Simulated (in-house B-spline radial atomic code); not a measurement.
# Hs⁸⁰⁺: excited configurations

How much energy does it take to promote electrons of Hs⁸⁰⁺ to other shells? Each configuration is solved by itself and compared with the reference.

The numbers are computed with in-house B-spline radial atomic code version 1 (Dirac-Hartree-Fock, average of configuration, Fermi nucleus, basis-set limit), except any that are marked as measured or tabulated.

## (1) What is computed

```
element       : hassium (Z = 108)
charge        : +80
electrons     : 28
configuration : [Ar] 3d10
Hamiltonian   : Dirac-Coulomb
nucleus       : Fermi, rms radius 5.967 fm
```

The outer shells:

[Ar] 3d10
```
[Ar] core
3d [↑↓][↑↓][↑↓][↑↓][↑↓]
```

Settings, as recorded:

```ini
Z = 108
electrons = 28.0
configuration = [Ar] 3d10
hamiltonian = dirac
method = hf
spin_polarised = False
nucleus = fermi
rms_radius = 5.966643181944908
mass_number = 269
atomic_mass = 269.133649
speed_of_light = 137.035999084
```

From the earlier run of the reference: total energy -36157.421366 hartree. Levels, eight at most:

| orbital | occupation | energy (eV) | <r> (bohr) |
| --- | --- | --- | --- |
| 2s1/2 | 2 | -40981.8 | 0.04307 |
| 2p1/2 | 2 | -39980.4 | 0.03382 |
| 2p3/2 | 4 | -31083.4 | 0.04637 |
| 3s1/2 | 2 | -14970.1 | 0.1117 |
| 3p1/2 | 2 | -14521.5 | 0.1036 |
| 3p3/2 | 4 | -12271.4 | 0.1241 |
| 3d3/2 | 4 | -11620.1 | 0.1058 |
| 3d5/2 | 6 | -11211.5 | 0.1116 |

## (2) [Ne] 3s2 3p5 3d10 5f1

Settings: those of step 1 with these lines changed.

```diff
@@ -2,3 +2,3 @@
 electrons = 28.0
-configuration = [Ar] 3d10
+configuration = [Ne] 3s2 3p5 3d10 5f1
 hamiltonian = dirac
```

The program writes no log. Results of the run, from its result record (rounded, main fields):

```text
{
  "status": "converged",
  "iterations": 7,
  "energy [hartree]": {"total": -35814.4099179, "kinetic": 50987.7403657, "nuclear": -90882.7740027, "coulomb": 4463.32886011, "exact_exchange": -382.705140933},
  "breit [hartree]": {"gaunt": 67.97281, "retardation": -6.503459, "frequency_dependence": -2.011888},
  "qed [hartree]": {"self_energy": 70.12176, "uehling": -23.36418, "wichmann_kroll": 1.442863},
  "recoil [hartree]": 0.04107689,
  "total_with_corrections [hartree]": -35706.7109399,
  "orbitals [hartree, bohr; first row names the columns]": [
    ["name", "occ", "eps", "<r>"],
    ["1s1/2", 2.0, -6644.4868, 0.010514],
    ["2s1/2", 2.0, -1512.2606, 0.043038],
    ["2p1/2", 2.0, -1475.7492, 0.033819],
    ["2p3/2", 4.0, -1148.2763, 0.046363],
    ["3s1/2", 2.0, -553.71795, 0.11147],
    ["3p1/2", 1.6667, -537.89684, 0.10328],
    ["3p3/2", 3.3333, -454.79312, 0.12363],
    ["3d3/2", 4.0, -431.11185, 0.10543],
    ["3d5/2", 6.0, -415.99035, 0.11113],
    ["5f5/2", 0.42857, -135.96618, 0.37047],
    ["5f7/2", 0.57143, -134.95928, 0.37429]
  ],
  "sum_r [bohr^k]": {"-1": 842.1055, "1": 2.628537, "2": 0.4231312},
  "energy_minus_base [hartree]": 343.011448,
  "energy_minus_base_with_corrections [hartree]": 341.829176
}
```

Wall time 0.58 s (1 thread, shared host).

energy_minus_base is the energy less that of the reference run.

Radial density 4πr²n(r) and radial functions P(r) = rR(r):

| r (bohr) | 4πr²n | 3p3/2 | 5f7/2 |
| --- | --- | --- | --- |
| 0.00101 | 58.02 | 0.0222 | 0.0000 |
| 0.00147 | 84.36 | 0.0432 | 0.0000 |
| 0.00215 | 117.2 | 0.0837 | 0.0000 |
| 0.00313 | 151.4 | 0.1582 | 0.0000 |
| 0.00457 | 178.1 | 0.2926 | 0.0001 |
| 0.00667 | 184.9 | 0.5208 | 0.0003 |
| 0.00972 | 168.9 | 0.8740 | 0.0011 |
| 0.0142 | 152.1 | 1.3481 | 0.0043 |
| 0.0207 | 169.1 | 1.8038 | 0.0159 |
| 0.0301 | 203.3 | 1.8846 | 0.0546 |
| 0.0439 | 187.1 | 1.0652 | 0.1704 |
| 0.0641 | 156.0 | -0.8247 | 0.4569 |
| 0.0934 | 175.5 | -2.7307 | 0.9663 |
| 0.136 | 118.6 | -2.9336 | 1.3883 |
| 0.199 | 23.44 | -1.4496 | 0.7627 |
| 0.290 | 2.166 | -0.2830 | -1.1331 |
| 0.422 | 3.535 | -0.0155 | -1.8823 |
| 0.616 | 0.4657 | -0.0001 | -0.6915 |
| 0.898 | 0.002487 | 0.0000 | -0.0511 |
| 1.31 | 1.703e-07 | 0.0000 | -0.0004 |

On the record's full grid the radial density has clear maxima near r = 0.0067, 0.036, 0.093, 0.42 bohr.

X-ray form factor of the spherical density:

| sinθ/λ (1/Å) | f (electrons) |
| --- | --- |
| 0 | 28.000 |
| 0.1 | 27.969 |
| 0.2 | 27.876 |
| 0.3 | 27.725 |
| 0.4 | 27.518 |
| 0.6 | 26.957 |
| 0.8 | 26.240 |
| 1 | 25.412 |
| 1.4 | 23.568 |
| 1.8 | 21.588 |
| 2.5 | 17.931 |
| 4 | 10.956 |
| 6 | 6.490 |

## (3) [Ne] 3s2 3p5 3d10 5d1

Settings: those of step 2 with these lines changed.

```diff
@@ -2,3 +2,3 @@
 electrons = 28.0
-configuration = [Ne] 3s2 3p5 3d10 5f1
+configuration = [Ne] 3s2 3p5 3d10 5d1
 hamiltonian = dirac
```

Result record:

```text
{
  "status": "converged",
  "iterations": 7,
  "energy [hartree]": {"total": -35820.5273334, "kinetic": 50997.2053497, "nuclear": -90897.03377, "coulomb": 4461.92651431, "exact_exchange": -382.625427438},
  "breit [hartree]": {"gaunt": 68.03656, "retardation": -6.513527, "frequency_dependence": -2.012745},
  "qed [hartree]": {"self_energy": 70.12488, "uehling": -23.36349, "wichmann_kroll": 1.442823},
  "recoil [hartree]": 0.04105918,
  "total_with_corrections [hartree]": -35712.7717778,
  "orbitals [hartree, bohr; first row names the columns]": [
    ["name", "occ", "eps", "<r>"],
    ["1s1/2", 2.0, -6644.3492, 0.010514],
    ["2s1/2", 2.0, -1512.2153, 0.043041],
    ["2p1/2", 2.0, -1475.6742, 0.033821],
    ["2p3/2", 4.0, -1148.2478, 0.046367],
    ["3s1/2", 2.0, -553.83846, 0.11148],
    ["3p1/2", 1.6667, -538.00436, 0.10329],
    ["3p3/2", 3.3333, -454.91526, 0.12364],
    ["3d3/2", 4.0, -431.21941, 0.10543],
    ["3d5/2", 6.0, -416.10605, 0.11114],
    ["5d3/2", 0.4, -143.17714, 0.38663],
    ["5d5/2", 0.6, -140.39663, 0.39527]
  ],
  "sum_r [bohr^k]": {"-1": 842.2375, "1": 2.647856, "2": 0.4395844},
  "energy_minus_base [hartree]": 336.894033,
  "energy_minus_base_with_corrections [hartree]": 335.768339
}
```

Run time: 0.45 s. Hardware: 1 thread, shared host.

## (4) Configuration [Ne] 3s2 3p5 3d10 6d1

Settings: those of step 3 with these lines changed.

```diff
@@ -2,3 +2,3 @@
 electrons = 28.0
-configuration = [Ne] 3s2 3p5 3d10 5d1
+configuration = [Ne] 3s2 3p5 3d10 6d1
 hamiltonian = dirac
```

Result record:

```text
{
  "status": "converged",
  "iterations": 7,
  "energy [hartree]": {"total": -35776.1236795, "kinetic": 50950.92924, "nuclear": -90780.109581, "coulomb": 4435.38713667, "exact_exchange": -382.330475267},
  "breit [hartree]": {"gaunt": 67.98689, "retardation": -6.503737, "frequency_dependence": -2.012592},
  "qed [hartree]": {"self_energy": 70.12491, "uehling": -23.36411, "wichmann_kroll": 1.44286},
  "recoil [hartree]": 0.04103137,
  "total_with_corrections [hartree]": -35668.4084378,
  "orbitals [hartree, bohr; first row names the columns]": [
    ["name", "occ", "eps", "<r>"],
    ["1s1/2", 2.0, -6645.4379, 0.010514],
    ["2s1/2", 2.0, -1513.2701, 0.04304],
    ["2p1/2", 2.0, -1476.7408, 0.03382],
    ["2p3/2", 4.0, -1149.2942, 0.046365],
    ["3s1/2", 2.0, -554.76055, 0.11146],
    ["3p1/2", 1.6667, -538.94074, 0.10327],
    ["3p3/2", 3.3333, -455.81453, 0.12361],
    ["3d3/2", 4.0, -432.14942, 0.10541],
    ["3d5/2", 6.0, -417.02565, 0.11111],
    ["6d3/2", 0.4, -98.05232, 0.5817],
    ["6d5/2", 0.6, -96.47114, 0.59202]
  ],
  "sum_r [bohr^k]": {"-1": 841.1549, "1": 2.843462, "2": 0.6554918},
  "energy_minus_base [hartree]": 381.297687,
  "energy_minus_base_with_corrections [hartree]": 380.131679
}
```

Wall time 0.44 s (1 thread, shared host).

## (5) Run with [Ne] 3s2 3p5 3d10 7f1

Settings: those of step 4 with these lines changed.

```diff
@@ -2,3 +2,3 @@
 electrons = 28.0
-configuration = [Ne] 3s2 3p5 3d10 6d1
+configuration = [Ne] 3s2 3p5 3d10 7f1
 hamiltonian = dirac
```

Result record:

```text
{
  "status": "converged",
  "iterations": 7,
  "energy [hartree]": {"total": -35747.6689936, "kinetic": 50920.1742883, "nuclear": -90705.2616028, "coulomb": 4419.62966792, "exact_exchange": -382.211346979},
  "breit [hartree]": {"gaunt": 67.94023, "retardation": -6.494901, "frequency_dependence": -2.012209},
  "qed [hartree]": {"self_energy": 70.12359, "uehling": -23.36465, "wichmann_kroll": 1.442892},
  "recoil [hartree]": 0.04102053,
  "total_with_corrections [hartree]": -35639.993016,
  "orbitals [hartree, bohr; first row names the columns]": [
    ["name", "occ", "eps", "<r>"],
    ["1s1/2", 2.0, -6646.1356, 0.010514],
    ["2s1/2", 2.0, -1513.9174, 0.043038],
    ["2p1/2", 2.0, -1477.4046, 0.033819],
    ["2p3/2", 4.0, -1149.9323, 0.046362],
    ["3s1/2", 2.0, -555.29327, 0.11145],
    ["3p1/2", 1.6667, -539.4843, 0.10326],
    ["3p3/2", 3.3333, -456.33577, 0.12359],
    ["3d3/2", 4.0, -432.68994, 0.10539],
    ["3d5/2", 6.0, -417.55867, 0.1111],
    ["7f5/2", 0.42857, -68.86295, 0.80616],
    ["7f7/2", 0.57143, -68.487556, 0.81125]
  ],
  "sum_r [bohr^k]": {"-1": 840.4619, "1": 3.064367, "2": 1.005604},
  "energy_minus_base [hartree]": 409.752373,
  "energy_minus_base_with_corrections [hartree]": 408.5471
}
```

It took 0.54 s on 1 thread, shared host.

## (6) Run with [Ar] 3d9 7g1

Settings: those of step 5 with these lines changed.

```diff
@@ -2,3 +2,3 @@
 electrons = 28.0
-configuration = [Ne] 3s2 3p5 3d10 7f1
+configuration = [Ar] 3d9 7g1
 hamiltonian = dirac
```

Result record:

```text
{
  "status": "converged",
  "iterations": 7,
  "energy [hartree]": {"total": -35807.1030232, "kinetic": 51096.3412781, "nuclear": -90935.9674923, "coulomb": 4416.47233006, "exact_exchange": -383.94913907},
  "breit [hartree]": {"gaunt": 68.51552, "retardation": -6.564536, "frequency_dependence": -2.066619},
  "qed [hartree]": {"self_energy": 70.33185, "uehling": -23.40424, "wichmann_kroll": 1.44601},
  "recoil [hartree]": 0.04096832,
  "total_with_corrections [hartree]": -35698.8040751,
  "orbitals [hartree, bohr; first row names the columns]": [
    ["name", "occ", "eps", "<r>"],
    ["1s1/2", 2.0, -6644.748, 0.010515],
    ["2s1/2", 2.0, -1514.0809, 0.043047],
    ["2p1/2", 2.0, -1477.3963, 0.033807],
    ["2p3/2", 4.0, -1150.1992, 0.046329],
    ["3s1/2", 2.0, -555.94557, 0.11142],
    ["3p1/2", 2.0, -539.62962, 0.10325],
    ["3p3/2", 4.0, -456.34103, 0.1236],
    ["3d3/2", 3.6, -433.24727, 0.10532],
    ["3d5/2", 5.4, -418.06918, 0.11103],
    ["7g7/2", 0.44444, -67.652672, 0.7724],
    ["7g9/2", 0.55556, -67.476027, 0.77499]
  ],
  "sum_r [bohr^k]": {"-1": 842.5988, "1": 3.03635, "2": 0.9450022},
  "energy_minus_base [hartree]": 350.318343,
  "energy_minus_base_with_corrections [hartree]": 349.736041
}
```

It took 0.6 s on 1 thread, shared host.

## (7) Energies above the reference

| net move | configuration | energy above the reference (eV) | with Breit, QED, recoil (eV) | largest <r> (bohr) |
| --- | --- | --- | --- | --- |
| 3p → 5d | [Ne] 3s2 3p5 3d10 5d1 | 9167.35 | 9136.72 | 0.395 |
| 3p → 5f | [Ne] 3s2 3p5 3d10 5f1 | 9333.82 | 9301.65 | 0.374 |
| 3d → 7g | [Ar] 3d9 7g1 | 9532.65 | 9516.80 | 0.775 |
| 3p → 6d | [Ne] 3s2 3p5 3d10 6d1 | 10375.6 | 10343.9 | 0.592 |
| 3p → 7f | [Ne] 3s2 3p5 3d10 7f1 | 11149.9 | 11117.1 | 0.811 |

Quantum defects of the promoted electron, δ = n − ζ/√(−2ε) with ζ = 81 and ε its orbital energy in hartree:

| promotion | δ |
| --- | --- |
| 3p → 5d | 0.185 |
| 3p → 5f | 0.078 |
| 3d → 7g | 0.031 |
| 3p → 6d | 0.188 |
| 3p → 7f | 0.087 |

The lowest of them is 3p → 5d at 9167.35 eV and the highest 3p → 7f at 11149.9 eV. Of those tabulated, the defect is largest for 6d (0.19) and least for 7g (0.03); at this charge much of the defect is relativistic. These are averages over configurations, without correlation, not spectroscopic levels.
